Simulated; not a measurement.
# RbIr3: a trial structure relaxed

The task: take a trial cell of RbIr3 to zero force and stress.

Program: an electronic-structure code. Level of theory: DFT PBE, scalar-relativistic, plane waves, PAW. These are calculated values, not measurements.

2 further runs of the same task are left out: 1 that didn't finish, 1 set aside as unsound or not needed.

### Step 1. Starting point

Symmetry: Im-3m, No. 229, cubic system. Conventional cell: a = 5.581 Å, b = 5.581 Å, c = 5.581 Å, α = 90.00°, β = 90.00°, γ = 90.00°. Rb (site symmetry m-3m) is surrounded by 6 Ir at 2.79 Å. Ir (site symmetry 4/mmm) is surrounded by 2 Rb at 2.79 Å and 4 Ir at 2.79 Å.

Coordinates:

```cif
data_structure
_symmetry_space_group_name_H-M 'P 1'
_symmetry_Int_Tables_number 1
_cell_length_a 4.8335
_cell_length_b 4.8335
_cell_length_c 4.8335
_cell_angle_alpha 109.471
_cell_angle_beta 109.471
_cell_angle_gamma 109.471
_cell_volume 86.93
loop_
_atom_site_label
_atom_site_type_symbol
_atom_site_fract_x
_atom_site_fract_y
_atom_site_fract_z
_atom_site_occupancy
Rb1 Rb 0.00000 0.00000 0.00000 1
Ir1 Ir 0.00000 0.50000 0.50000 1
Ir2 Ir 0.50000 0.00000 0.50000 1
Ir3 Ir 0.50000 0.50000 0.00000 1
```

The cell is invented: species swapped into a database cell of Sb3Au (Im-3m, No. 229), with Ir on the Sb sites and Rb on the Au sites. Lengths come from tabulated atomic sizes and are only a guess.

### Step 2. The guess as it stands, on a coarse mesh

Input file input.yaml:

```yaml
crystal:
  lattice:
    - [-2.79061073, 2.79061073, 2.79061073]
    - [2.79061073, -2.79061073, 2.79061073]
    - [2.79061073, 2.79061073, -2.79061073]
  atoms:
    - { symbol: Rb, position: [0.0, 0.0, 0.0] }
    - { symbol: Ir, position: [0.0, 0.5, 0.5] }
    - { symbol: Ir, position: [0.5, 0.0, 0.5] }
    - { symbol: Ir, position: [0.5, 0.5, 0.0] }
basis:
  ecutwfc: 420
kpoints:
  mp_grid: { grid: [4, 4, 4] }
hamiltonian:
  xc: pbe
scf:
  occupations: { method: gaussian, width: 0.1 }
  lower_state_search: "off"
output:
  forces: true
  stress: true
  eigenvalues: true
```

Run with:

```
$ dft run input.yaml --threads 1 --pin off --max-ram 2048MiB --backend cpu --events-out ev --progress --plain --runs-dir out
```

Standard output, shortened:

```text
[...]
SCF converged after 7 iterations
Free energy (F): -39065.209258 eV
[...]
E sigma→0 (E₀):  -39065.187600 eV
Entropy (-TS):   -0.043315 eV (-10.829 meV/atom)
Fermi energy:    13.613523 eV
[...]
--- Forces (eV/Å), atoms counted from 1 ---
  atom   1  Rb    -0.00000000     0.00000000     0.00000000
  atom   2  Ir     0.00000000    -0.00000000     0.00000000
  atom   3  Ir     0.00000000     0.00000000    -0.00000000
  atom   4  Ir     0.00000000    -0.00000000    -0.00000000
[...]
--- Stress (GPa, compression-positive) ---
       -8.361463       0.000000       0.000000
       -0.000000      -8.361463      -0.000000
        0.000000      -0.000000      -8.361463
  P = ⅓ Tr σ = -8.3615 GPa (-83.615 kbar)
--- Band table (eV; the first three rows and the last of 8) ---
[...]
```

Wall time 1.6 s (1 thread of Arm Neoverse V2, shared host); peak memory 0.32 GiB.

From the probe: pressure -8.4 GPa, largest force 0.00 eV/Å, gap on this mesh none (metal). A cheap, loose relaxation comes first.

### Step 3. A loose first relaxation

input.yaml: that of step 2 with these lines changed.

```diff
@@ -23 +23,6 @@
   eigenvalues: true
+relax:
+  adjacent_minimum: "off"
+  f_tol: 0.04
+  max_steps: 70
+  cell: { stress_tol: 0.4 }
```

Run with:

```
$ dft run input.yaml --threads 1 --pin off --max-ram 2048MiB --backend cpu --events-out ev --progress --plain --runs-dir out
```

Standard output:

```text
Warning: RAYON_NUM_THREADS=1 ignored (pool sized by the plan → 1); use --threads N
Engine: dft, aarch64-unknown-linux-gnu
Pseudopotentials: kind: paw
Pseudopotential: Rb, paw, valence charge 9, recommended cutoff 420 eV (normal), Rb.paw
Pseudopotential: Ir, paw, valence charge 17, recommended cutoff 420 eV (normal), Ir.paw
Functional definition: PBE
  parameter kappa = 0.804
  parameter beta = 0.06672455060314922
  exchange = pbe_x(kappa = kappa, mu = beta*pi^2/3)
  correlation = pbe_c(beta = beta)
Crystal: 4 atoms, lattice volume = 86.928 Å³
Basis set: ecut = 420 eV, 1721 PW (Γ), exchange–correlation on 72×72×72 points (8 copies of the dense FFT grid, shifted against one another)
Bands: 36, of which v1, the nominal top of the filled ones, is band 30 counted from 1 (29 counted from 0)
Symmetry: 48 space group operations
Space group: Im-3m (ITA 229), of the structure as read, at distance tolerance 4.4e-5 Å
k-points: 8 of 64
Non-local potential: Rb, projectors of the file, l = 0: 3, l = 1: 2, l = 2: 2
Non-local potential: Ir, projectors of the file, l = 0: 3, l = 1: 2, l = 2: 2, l = 3: 1
PAW form: soft (Blöchl's): semilocal exchange-correlation on the pseudo side does not see the compensation charge
PAW one-centre angular grid: Rb, 110 points (default); XC on 64 Gauss nodes
PAW one-centre angular grid: Ir, 590 points (default); XC on 64 Gauss nodes
Initial density: superposition of atomic densities (neutral atoms: chi_scale 0, normalization atom), corrected by the library's trained network
Initial wavefunctions: pseudopotential atomic-orbital guess
Functional: x = pbe(κ = 0.804, μ = 0.2195149727645171), c = pbe(β = 0.06672455060314922)
SCF iter   1: F=—  HF=-39065.278062 eV  |F-HF|=—  |Δ(HF+E_count)|=         —  Δρ=1.51e-2  dr2=2.81e-1  ethr=1.77e-3  ⟨swp⟩=6.0  Hψ=1112  notcnv=0
preconditioner: auto → Kerker (q_TF=auto, 2.565 Å⁻¹)  [metal: Δε(μ)=0.033 eV  Ē_g=5.791 eV  σ=0.100 eV  W_gap=0.19  n_scr=18 (ndim 8)  ℏωp=23.2 eV  f_vac=0.000  D(μ)=9.22/eV (n_scr^D=134)]
SCF iter   2: F=—  HF=-39065.229644 eV  |F-HF|=—  |Δ(HF+E_count)|=   4.84e-2  Δρ=8.08e-3  dr2=8.60e-2  ethr=4.68e-4  ⟨swp⟩=1.0  Hψ=352  notcnv=0
SCF iter   3: F=—  HF=-39065.209643 eV  |F-HF|=—  |Δ(HF+E_count)|=   2.00e-2  Δρ=1.74e-3  dr2=4.30e-3  ethr=1.43e-4  ⟨swp⟩=2.0  Hψ=364  notcnv=0
SCF iter   4: F=—  HF=-39065.209273 eV  |F-HF|=—  |Δ(HF+E_count)|=   3.70e-4  Δρ=5.80e-4  dr2=5.20e-4  ethr=7.16e-6  ⟨swp⟩=2.2  Hψ=439  notcnv=0
SCF iter   5: F=—  HF=-39065.209252 eV  |F-HF|=—  |Δ(HF+E_count)|=   2.10e-5  Δρ=1.66e-4  dr2=1.97e-5  ethr=8.67e-7  ⟨swp⟩=2.1  Hψ=390  notcnv=0
SCF iter   6: F=—  HF=-39065.209257 eV  |F-HF|=—  |Δ(HF+E_count)|=   5.44e-6  Δρ=4.14e-5  dr2=8.82e-7  ethr=3.28e-8  ⟨swp⟩=2.0  Hψ=387  notcnv=0
SCF iter   7: F=-39065.209258 eV  HF=-39065.209258 eV  |F-HF|=2.07e-8  |Δ(HF+E_count)|=   4.74e-7  Δρ=5.28e-6  dr2=1.37e-8  ethr=1.67e-10  ⟨swp⟩=7.4  Hψ=1217  notcnv=0
SCF 1 converged in 7 iterations: F = -39065.209258 eV  dr2 = 1.37e-8
relax step   1: F+E_penalty+E_count = -39065.20925799 eV  Δ(F+E_penalty+E_count) = +0.000e0 eV  max|allowed force component| = 2.932e-29 eV/Å  Δτ_max = 0.0000 Å  P = -8.361 GPa  Ω = 86.928 Å³  (7 SCF iters, dr2 threshold 1.00e-7 eV, accepted)
Crystal: 4 atoms, lattice volume = 74.824 Å³
Basis set: ecut = 420 eV, 1481 PW (Γ), exchange–correlation on 72×72×72 points (8 copies of the dense FFT grid, shifted against one another)
Initial density: handed on by an earlier stage of this run
Initial wavefunctions: those handed on with the density
iter 1 solved again at ethr=4.64e-5 eV; its pass at ethr=3.10e-3 eV (dr2=2.79e-2 eV) is discarded
SCF iter   1: F=—  HF=-39065.380533 eV  |F-HF|=—  |Δ(HF+E_count)|=         —  Δρ=6.63e-3  dr2=2.78e-2  ethr=4.64e-5  ⟨swp⟩=1.0  Hψ=1525  notcnv=0
preconditioner: auto → Kerker (q_TF=auto, 2.630 Å⁻¹)  [metal: Δε(μ)=0.069 eV  Ē_g=6.570 eV  σ=0.100 eV  W_gap=0.37  n_scr=18 (ndim 8)  ℏωp=25.0 eV  f_vac=0.000  D(μ)=4.73/eV (n_scr^D=54)]
SCF iter   2: F=—  HF=-39065.375165 eV  |F-HF|=—  |Δ(HF+E_count)|=   5.37e-3  Δρ=3.73e-3  dr2=9.66e-3  ethr=4.63e-5  ⟨swp⟩=1.2  Hψ=292  notcnv=0
SCF iter   3: F=—  HF=-39065.372362 eV  |F-HF|=—  |Δ(HF+E_count)|=   2.80e-3  Δρ=5.83e-4  dr2=4.14e-4  ethr=1.61e-5  ⟨swp⟩=2.2  Hψ=413  notcnv=0
SCF iter   4: F=—  HF=-39065.372325 eV  |F-HF|=—  |Δ(HF+E_count)|=   3.62e-5  Δρ=1.84e-4  dr2=3.18e-5  ethr=6.89e-7  ⟨swp⟩=2.0  Hψ=414  notcnv=0
SCF iter   5: F=—  HF=-39065.372331 eV  |F-HF|=—  |Δ(HF+E_count)|=   5.37e-6  Δρ=3.94e-5  dr2=2.29e-6  ethr=5.30e-8  ⟨swp⟩=2.0  Hψ=397  notcnv=0
SCF iter   6: F=-39065.372331 eV  HF=-39065.372331 eV  |F-HF|=4.66e-10  |Δ(HF+E_count)|=   2.36e-7  Δρ=9.65e-6  dr2=5.73e-8  ethr=6.67e-10  ⟨swp⟩=6.6  Hψ=1201  notcnv=0
SCF 2 converged in 6 iterations: F = -39065.372331 eV  dr2 = 5.73e-8
relax step   2: F+E_penalty+E_count = -39065.37233059 eV  Δ(F+E_penalty+E_count) = -1.631e-1 eV  max|allowed force component| = 2.921e-29 eV/Å  Δτ_max = 0.0000 Å  P = +6.782 GPa  Ω = 74.824 Å³  energy of the carried Pulay correction = +2.710e-3 eV  (6 SCF iters, dr2 threshold 4.00e-7 eV, accepted)
Crystal: 4 atoms, lattice volume = 79.800 Å³
Basis set: ecut = 420 eV, 1553 PW (Γ), exchange–correlation on 72×72×72 points (8 copies of the dense FFT grid, shifted against one another)
iter 1 solved again at ethr=8.67e-6 eV; its pass at ethr=3.10e-3 eV (dr2=5.20e-3 eV) is discarded
SCF iter   1: F=—  HF=-39065.447032 eV  |F-HF|=—  |Δ(HF+E_count)|=         —  Δρ=3.00e-3  dr2=5.88e-3  ethr=8.67e-6  ⟨swp⟩=2.9  Hψ=1531  notcnv=0
preconditioner: auto → Kerker (q_TF=auto, 2.602 Å⁻¹)  [metal: Δε(μ)=0.063 eV  Ē_g=6.235 eV  σ=0.100 eV  W_gap=0.34  n_scr=18 (ndim 8)  ℏωp=24.2 eV  f_vac=0.000  D(μ)=5.85/eV (n_scr^D=54)]
SCF iter   2: F=—  HF=-39065.445942 eV  |F-HF|=—  |Δ(HF+E_count)|=   1.09e-3  Δρ=1.68e-3  dr2=1.99e-3  ethr=8.67e-6  ⟨swp⟩=1.8  Hψ=299  notcnv=0
SCF iter   3: F=—  HF=-39065.445419 eV  |F-HF|=—  |Δ(HF+E_count)|=   5.23e-4  Δρ=2.76e-4  dr2=7.11e-5  ethr=3.32e-6  ⟨swp⟩=2.0  Hψ=383  notcnv=0
SCF iter   4: F=—  HF=-39065.445427 eV  |F-HF|=—  |Δ(HF+E_count)|=   8.15e-6  Δρ=9.10e-5  dr2=8.00e-6  ethr=1.18e-7  ⟨swp⟩=2.1  Hψ=402  notcnv=0
SCF iter   5: F=—  HF=-39065.445427 eV  |F-HF|=—  |Δ(HF+E_count)|=   4.78e-7  Δρ=1.98e-5  dr2=6.51e-7  ethr=1.33e-8  ⟨swp⟩=2.0  Hψ=399  notcnv=0
SCF iter   6: F=-39065.445426 eV  HF=-39065.445426 eV  |F-HF|=1.15e-8  |Δ(HF+E_count)|=   1.56e-8  Δρ=5.25e-6  dr2=3.14e-8  ethr=6.67e-10  ⟨swp⟩=5.2  Hψ=1054  notcnv=0
SCF 3 converged in 6 iterations: F = -39065.445426 eV  dr2 = 3.14e-8
relax step   3: F+E_penalty+E_count = -39065.44542649 eV  Δ(F+E_penalty+E_count) = -7.310e-2 eV  max|allowed force component| = 2.755e-29 eV/Å  Δτ_max = 0.0000 Å  P = -1.432 GPa  Ω = 79.800 Å³  energy of the carried Pulay correction = +1.548e-3 eV  (6 SCF iters, dr2 threshold 4.00e-7 eV, accepted)
Crystal: 4 atoms, lattice volume = 78.789 Å³
Basis set: ecut = 420 eV, 1505 PW (Γ), exchange–correlation on 72×72×72 points (8 copies of the dense FFT grid, shifted against one another)
iter 1 solved again at ethr=3.65e-7 eV; its pass at ethr=3.10e-3 eV (dr2=2.19e-4 eV) is discarded
SCF iter   1: F=—  HF=-39065.450398 eV  |F-HF|=—  |Δ(HF+E_count)|=         —  Δρ=5.81e-4  dr2=2.21e-4  ethr=3.65e-7  ⟨swp⟩=2.6  Hψ=1464  notcnv=0
preconditioner: auto → Kerker (q_TF=auto, 2.607 Å⁻¹)  [metal: Δε(μ)=0.064 eV  Ē_g=6.295 eV  σ=0.100 eV  W_gap=0.35  n_scr=18 (ndim 8)  ℏωp=24.4 eV  f_vac=0.000  D(μ)=5.53/eV (n_scr^D=54)]
SCF iter   2: F=—  HF=-39065.450357 eV  |F-HF|=—  |Δ(HF+E_count)|=   4.18e-5  Δρ=3.22e-4  dr2=7.16e-5  ethr=3.65e-7  ⟨swp⟩=1.4  Hψ=294  notcnv=0
SCF iter   3: F=—  HF=-39065.450337 eV  |F-HF|=—  |Δ(HF+E_count)|=   1.97e-5  Δρ=5.25e-5  dr2=2.75e-6  ethr=1.19e-7  ⟨swp⟩=2.1  Hψ=397  notcnv=0
iter 4 did not close the SCF: its close was put off for the readings that it lacked (scf_convergence_deferred on its scf_iter line)
SCF iter   4: F=-39065.450337 eV  HF=-39065.450337 eV  |F-HF|=1.03e-7  |Δ(HF+E_count)|=   5.68e-9  Δρ=1.71e-5  dr2=2.60e-7  ethr=4.58e-9  ⟨swp⟩=2.0  Hψ=396  notcnv=0
iter 5 did not close the SCF: its close was put off for the readings that it lacked (scf_convergence_deferred on its scf_iter line)
SCF iter   5: F=-39065.450337 eV  HF=-39065.450337 eV  |F-HF|=8.97e-9  |Δ(HF+E_count)|=   2.58e-8  Δρ=3.51e-6  dr2=1.97e-8  ethr=4.34e-10  ⟨swp⟩=2.0  Hψ=401  notcnv=0
SCF iter   6: F=-39065.450337 eV  HF=-39065.450337 eV  |F-HF|=4.15e-10  |Δ(HF+E_count)|=   2.29e-9  Δρ=9.76e-7  dr2=1.08e-9  ethr=3.28e-11  ⟨swp⟩=1.9  Hψ=756  notcnv=0
SCF 4 converged in 6 iterations: F = -39065.450337 eV  dr2 = 1.08e-9
relax step   4: F+E_penalty+E_count = -39065.45033675 eV  Δ(F+E_penalty+E_count) = -4.910e-3 eV  max|allowed force component| = 2.766e-29 eV/Å  Δτ_max = 0.0000 Å  P = -0.030 GPa  Ω = 78.789 Å³  energy of the carried Pulay correction = +1.778e-3 eV  (6 SCF iters, dr2 threshold 4.00e-7 eV, accepted)
Basis set: ecut = 420 eV, 1505 PW (Γ), exchange–correlation on 64×64×64 points (8 copies of the dense FFT grid, shifted against one another)
Initial wavefunctions: pseudopotential atomic-orbital guess (no wavefunctions were taken with the density)
iter 1 solved again at ethr=1.82e-7 eV; its pass at ethr=3.10e-3 eV (dr2=1.09e-4 eV) is discarded
SCF iter   1: F=—  HF=-39065.447756 eV  |F-HF|=—  |Δ(HF+E_count)|=         —  Δρ=2.54e-4  dr2=8.06e-6  ethr=1.82e-7  ⟨swp⟩=3.2  Hψ=1863  notcnv=0
preconditioner: auto → Kerker (q_TF=auto, 2.607 Å⁻¹)  [metal: Δε(μ)=0.064 eV  Ē_g=6.296 eV  σ=0.100 eV  W_gap=0.35  n_scr=18 (ndim 8)  ℏωp=24.4 eV  f_vac=0.000  D(μ)=5.54/eV (n_scr^D=54)]
SCF iter   2: F=—  HF=-39065.447737 eV  |F-HF|=—  |Δ(HF+E_count)|=   1.91e-5  Δρ=1.32e-4  dr2=2.03e-6  ethr=1.34e-8  ⟨swp⟩=2.1  Hψ=523  notcnv=0
SCF iter   3: F=—  HF=-39065.447736 eV  |F-HF|=—  |Δ(HF+E_count)|=   8.97e-7  Δρ=6.16e-6  dr2=5.33e-9  ethr=3.39e-9  ⟨swp⟩=2.9  Hψ=518  notcnv=0
iter 4 did not close the SCF: its close was put off for the readings that it lacked (scf_convergence_deferred on its scf_iter line)
SCF iter   4: F=-39065.447736 eV  HF=-39065.447736 eV  |F-HF|=7.28e-11  |Δ(HF+E_count)|=   7.18e-9  Δρ=8.33e-7  dr2=3.56e-10  ethr=8.89e-12  ⟨swp⟩=2.0  Hψ=394  notcnv=0
iter 5 did not close the SCF: its close was put off for the readings that it lacked (scf_convergence_deferred on its scf_iter line)
SCF iter   5: F=-39065.447736 eV  HF=-39065.447736 eV  |F-HF|=2.91e-11  |Δ(HF+E_count)|=  8.00e-11  Δρ=1.10e-7  dr2=1.14e-11  ethr=1.00e-12  ⟨swp⟩=2.2  Hψ=340  notcnv=0
SCF iter   6: F=-39065.447736 eV  HF=-39065.447736 eV  |F-HF|=1.46e-11  |Δ(HF+E_count)|=  1.46e-11  Δρ=2.94e-8  dr2=7.57e-13  ethr=1.00e-12  ⟨swp⟩=2.0  Hψ=668  notcnv=0
SCF 5 converged in 6 iterations: F = -39065.447736 eV  dr2 = 7.57e-13
relax step   5: F+E_penalty+E_count = -39065.44773564 eV  Δ(F+E_penalty+E_count) = +2.601e-3 eV  max|allowed force component| = 2.801e-29 eV/Å  Δτ_max = 0.0000 Å  P = -0.001 GPa  Ω = 78.789 Å³  stress off target by 1.20e-3 GPa  SCF on the basis re-selected at this cell (its energy is not comparable with the rows above)  (6 SCF iters)
basis re-selected at this cell: Δ(F+E_penalty+E_count) = +2.601e-3 eV, ΔP = +0.029 GPa vs the last step (what re-selecting the basis moved, of the pressure what is left beyond the Pulay correction that the steps carried, after the strain that the cell walked since its last selection, with what the two solves' SCF thresholds leave and, on support functions, any second-order correction that the steps lacked; it is no measure of the basis error at this ecutwfc). The dense FFT grid was sized anew with the basis: this SCF ran on 32×32×32 points, the steps before it on 36×36×36, so part of this shift can come from that change (see relax.cell in the input reference). This SCF's stress stands 1.20e-3 GPa from its target on what of the cell is left free (relax.cell.stress_tol is 4.00e-1 GPa) and its largest allowed force component is 2.80e-29 eV/Å (relax.f_tol is 4.00e-2 eV/Å): within both
SCF converged after 6 iterations
Free energy (F): -39065.447736 eV
Harris-Foulkes:  -39065.447736 eV  (|F-HF|=1.46e-11)
Internal energy: -39065.420030 eV  (E = F + TS)
E sigma→0 (E₀):  -39065.433883 eV
Entropy (-TS):   -0.027706 eV (-6.926 meV/atom)
Fermi energy:    15.641557 eV
--- Per-component energies (eV) ---
  E_band       = -666.520670
  E_kinetic    = 2062.015935
  E_local      = -5257.466901  (includes V_loc(G=0)·N_el)
  E_nonlocal   = 399.259909
  E_hartree    = 1948.152746
  E_xc         = -929.886991
  E_vxc        = -1031.064561  (∫ρ·V_xc dr)
  E_paw        = -30290.343118  (= ΣΔE_a)
  E_vpaw       = -735.570701  (= ΣTr[D̂ρ^β])
  E_aug_tail   = 0.000177  (compensation charges beyond the density's cutoff)
  E_ewald      = -6997.151786
  E_smearing   = -0.027706  (= −TS)
  E_closure    = -0.000000  (closes the sum)
  Σ components = -39065.447736   (vs F -39065.447736, Δ=0.00e0)
--- Forces (eV/Å), atoms counted from 1 ---
  atom   1  Rb    -0.00000000    -0.00000000    -0.00000000
  atom   2  Ir     0.00000000    -0.00000000     0.00000000
  atom   3  Ir     0.00000000    -0.00000000     0.00000000
  atom   4  Ir     0.00000000    -0.00000000     0.00000000
  max |Σ_I F_I| component: 9.41e-29 eV/Å
--- Stress (GPa, compression-positive) ---
       -0.001198       0.000000      -0.000000
       -0.000000      -0.001198      -0.000000
       -0.000000       0.000000      -0.001198
  P = ⅓ Tr σ = -0.0012 GPa (-0.012 kbar)
--- Band table (eV; the first three rows and the last of 8) ---
  k-point 0: bands = ["-75.9381", "-75.9024", "-75.9024", "-33.1023", "-33.1023", "-33.1023", "-32.6998", "-32.6998", "-32.6998", "-32.6486", "-32.6486", "-32.6486", "-10.6939", "5.0031", "5.0031", "5.0031", "8.9469", "11.1091", "11.1091", "11.1091", "11.1451", "11.1451", "13.8467", "13.9359", "13.9359", "14.9726", "14.9726", "14.9726", "16.0011", "16.0011", "16.0011", "18.2890", "19.6750", "19.6750", "19.6750", "22.7795"]
  k-point 1: bands = ["-75.9335", "-75.9070", "-75.9025", "-33.1026", "-33.0415", "-33.0398", "-32.7450", "-32.7428", "-32.6924", "-32.6716", "-32.6670", "-32.6560", "-10.6611", "4.5591", "4.7496", "4.9142", "9.8509", "11.3830", "11.5932", "11.6441", "11.7268", "11.8440", "13.7896", "14.4134", "14.5312", "14.6122", "14.6494", "14.8325", "15.2310", "15.7344", "15.7815", "16.1643", "16.8026", "19.4727", "20.6878", "22.2260"]
  k-point 2: bands = ["-75.9261", "-75.9143", "-75.9025", "-33.1029", "-32.8952", "-32.8900", "-32.8896", "-32.8884", "-32.6803", "-32.6772", "-32.6713", "-32.6704", "-10.6281", "4.2140", "4.5193", "4.8312", "10.7183", "12.4217", "12.4486", "12.7899", "12.8391", "12.9463", "13.1512", "13.4077", "13.6740", "13.8181", "13.9338", "14.3468", "14.6562", "15.6136", "15.7603", "16.0790", "16.1023", "19.2831", "20.5187", "21.1423"]
  k-point 7: bands = ["-75.9260", "-75.9260", "-75.8908", "-33.1062", "-33.1062", "-33.1062", "-32.6745", "-32.6745", "-32.6745", "-32.6710", "-32.6710", "-32.6710", "-10.6701", "4.8158", "4.8158", "4.8158", "10.5304", "10.5304", "11.3816", "12.0773", "12.0773", "12.0773", "13.6963", "13.6963", "13.9613", "14.5603", "14.5603", "14.5603", "15.9515", "15.9515", "15.9515", "17.2215", "17.2215", "17.2215", "19.3703", "19.3703"]
--- Relaxed structure (4 steps of the walk, 4 accepted, 1 SCFs on fresh bases) ---
  F+E_penalty+E_count = -39065.44773564 eV   max|allowed force component| = 2.801e-29 eV/Å   (the final SCF, on the basis selected at the relaxed cell)
  cell:  # Å, volume = 78.7887 Å³
    - [-2.7006481663210224, 2.7006481663210224, 2.7006481663210224]
    - [2.7006481663210224, -2.7006481663210224, 2.7006481663210224]
    - [2.7006481663210224, 2.7006481663210224, -2.7006481663210224]
  atoms:
    - { symbol: Rb, position: [5.571494361313404e-36, -2.300487994389161e-35, -2.1746800571966043e-35] }
    - { symbol: Ir, position: [1.3433144183415775e-34, 0.5, 0.5] }
    - { symbol: Ir, position: [0.5, -6.241333717752589e-34, 0.5] }
    - { symbol: Ir, position: [0.5, 0.5, 3.968723466784705e-34] }
```

Wall time 8 s (1 thread of Arm Neoverse V2, shared host); peak memory 0.34 GiB.

Step by step:

| step | energy from step 1 (eV/cell) | largest force component (eV/Å) | pressure (GPa) | volume (Å³) |
| --- | --- | --- | --- | --- |
| 1 | 0.0000 | 0.0000 | -8.36 | 86.93 |
| 2 | -0.1631 | 0.0000 | 6.78 | 74.82 |
| 3 | -0.2362 | 0.0000 | -1.43 | 79.80 |
| 4 | -0.2411 | 0.0000 | -0.03 | 78.79 |
| 5 | -0.2385 | 0.0000 | 0.00 | 78.79 |

Step 1 is the start. Step 5 repeats the geometry before it on a plane-wave basis chosen anew for that cell, so its energy need not be comparable with the rows above.

Lengths and angles in the start's conventional setting:

|  | before | after | change |
| --- | --- | --- | --- |
| a (Å) | 5.581 | 5.401 | -3.2 % |
| b (Å) | 5.581 | 5.401 | -3.2 % |
| c (Å) | 5.581 | 5.401 | -3.2 % |
| volume (Å³/atom) | 21.73 | 19.70 | -9.4 % |
| shortest distance (Å) | 2.791 | 2.701 | -3.2 % |
| space group (0.01 Å) | Im-3m | Im-3m | same |

The run keeps the 48 symmetry operations of the start, so it could not have lowered the symmetry.

### Step 4. Spin check on a coarse mesh

Input file input.yaml:

```yaml
crystal:
  lattice:
    - [-2.7006481663, 2.7006481663, 2.7006481663]
    - [2.7006481663, -2.7006481663, 2.7006481663]
    - [2.7006481663, 2.7006481663, -2.7006481663]
  atoms:
    - { symbol: Rb, position: [0.0, 0.0, 0.0] }
    - { symbol: Ir, position: [0.0, 0.5, 0.5], spin: 1.0 }
    - { symbol: Ir, position: [0.5, 0.0, 0.5], spin: 1.0 }
    - { symbol: Ir, position: [0.5, 0.5, 0.0], spin: 1.0 }
basis:
  ecutwfc: 420
kpoints:
  mp_grid: { grid: [4, 4, 4] }
hamiltonian:
  xc: pbe
scf:
  occupations: { method: gaussian, width: 0.1 }
  lower_state_search: "off"
output:
  forces: true
  stress: true
  eigenvalues: true
  populations: true
magnetization:
  spin_polarized: true
```

Run with:

```
$ dft run input.yaml --threads 1 --pin off --max-ram 2048MiB --backend cpu --events-out ev --progress --plain --runs-dir out
```

Standard output, shortened:

```text
[...]
SCF converged after 18 iterations
Magnetization: 0.0000 μB (30.0000 up, 30.0000 down)
Absolute magnetization: 0.0000 μB (∫|ρ↑−ρ↓|, with the PAW one-centre terms)
Spin contamination: 0.0000 ħ² per cell (⟨S²⟩ above its minimum at these occupations)
[...]
       -0.001199      -0.000000       0.000000
       -0.000000      -0.001199       0.000000
        0.000000       0.000000      -0.001199
  P = ⅓ Tr σ = -0.0012 GPa (-0.012 kbar)
--- Band table (eV; the first three rows and the last of 16) ---
[...]
--- Löwdin populations: 4 sites ---
  site symbol       q [e]    m [muB]
     0     Rb      8.3254    -0.0000
     1     Ir     17.0248     0.0000
     2     Ir     17.0248     0.0000
     3     Ir     17.0248     0.0000
  spilling = 0.010005 (of n_electrons = 60.000000)
```

Run time: 6.6 s. Hardware: 1 thread of Arm Neoverse V2, shared host; peak memory 0.33 GiB.

Site by site:

```csv
atom,Löwdin electrons
Rb1,8.33
Ir2,17.02
Ir3,17.02
Ir4,17.02
```

The Löwdin counts miss 0.60 of the 60 electrons, which the atomic orbitals do not span, so they are no charges.

The same cell is solved with trial moments on Ir. The largest site moment that stays is 0.00 μB and the cell's total 0.00 μB. The workflow keeps spin only above 0.25 μB on a site, so the next run goes without spin.

(Part 1 of 2 ends here.)
